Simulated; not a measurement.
# TiNb: the cost of one run

Computed with an electronic-structure code (DFT LDA, with the methods named in each step, unless a step's input says otherwise).

## Step 1: The system as given

It takes space group Cmmm (No. 65, orthorhombic). Conventional cell: a = 3.282 Å, b = 4.636 Å, c = 4.646 Å, α = 90.00°, β = 90.00°, γ = 90.00°. Ti (site symmetry mmm) is surrounded by 4 Ti at 2.84 Å and 4 Nb at 2.84 Å. Nb (site symmetry mmm) is surrounded by 4 Nb at 2.84 Å and 4 Ti at 2.84 Å.

Structure file:

```cif
data_structure
_symmetry_space_group_name_H-M 'Cmmm'
_symmetry_Int_Tables_number 65
_cell_length_a 3.2820
_cell_length_b 4.6361
_cell_length_c 4.6459
_cell_angle_alpha 90.000
_cell_angle_beta 90.000
_cell_angle_gamma 90.000
_cell_volume 70.69
loop_
_atom_site_label
_atom_site_type_symbol
_atom_site_symmetry_multiplicity
_atom_site_Wyckoff_symbol
_atom_site_fract_x
_atom_site_fract_y
_atom_site_fract_z
_atom_site_occupancy
Ti1 Ti 2 c 0.50000 0.00000 0.50000 1
Nb1 Nb 2 a 0.00000 0.00000 0.00000 1
```

The file gives the conventional cell by its symmetry; the runs use the cell typed in the input.

Atoms are numbered in the order of the input: Ti1, Nb2.

## Step 2: Free moments, LAPW

input.yaml

```yaml
crystal:
  lattice:
    - [1.64100443, -2.31804545, 0.0]
    - [1.64100443, 2.31804545, 0.0]
    - [0.0, 0.0, 4.64594597]
  atoms:
    - { symbol: Ti, position: [0.5, 0.5, 0.5], spin: 1.0 }
    - { symbol: Nb, position: [0.0, 0.0, 0.0], spin: 1.0 }
magnetization:
  spin_polarized: true
kpoints:
  mp_grid: { grid: [11, 11, 6] }
scf:
  occupations: { method: fermi_dirac, width: 0.05 }
  lower_state_search: "off"
hamiltonian:
  xc: lda
  pseudopotentials: { kind: all_electron, lapw: { basis_error: 0.001 } }
output:
  forces: true
  stress: true
  eigenvalues: false
  populations: true
  dos: { projected: true, de: 0.1, e_range: [-8, 5] }
```

On the command line:

```bash
> dft run input.yaml --threads 1 --pin off --max-ram 3072MiB --backend cpu --events-out ev --progress --plain --runs-dir out
```

Q: Estimate wall time and peak memory on 1 thread of Arm Neoverse V1, shared host.

About 1.7 min, with a peak of 0.76 GiB.
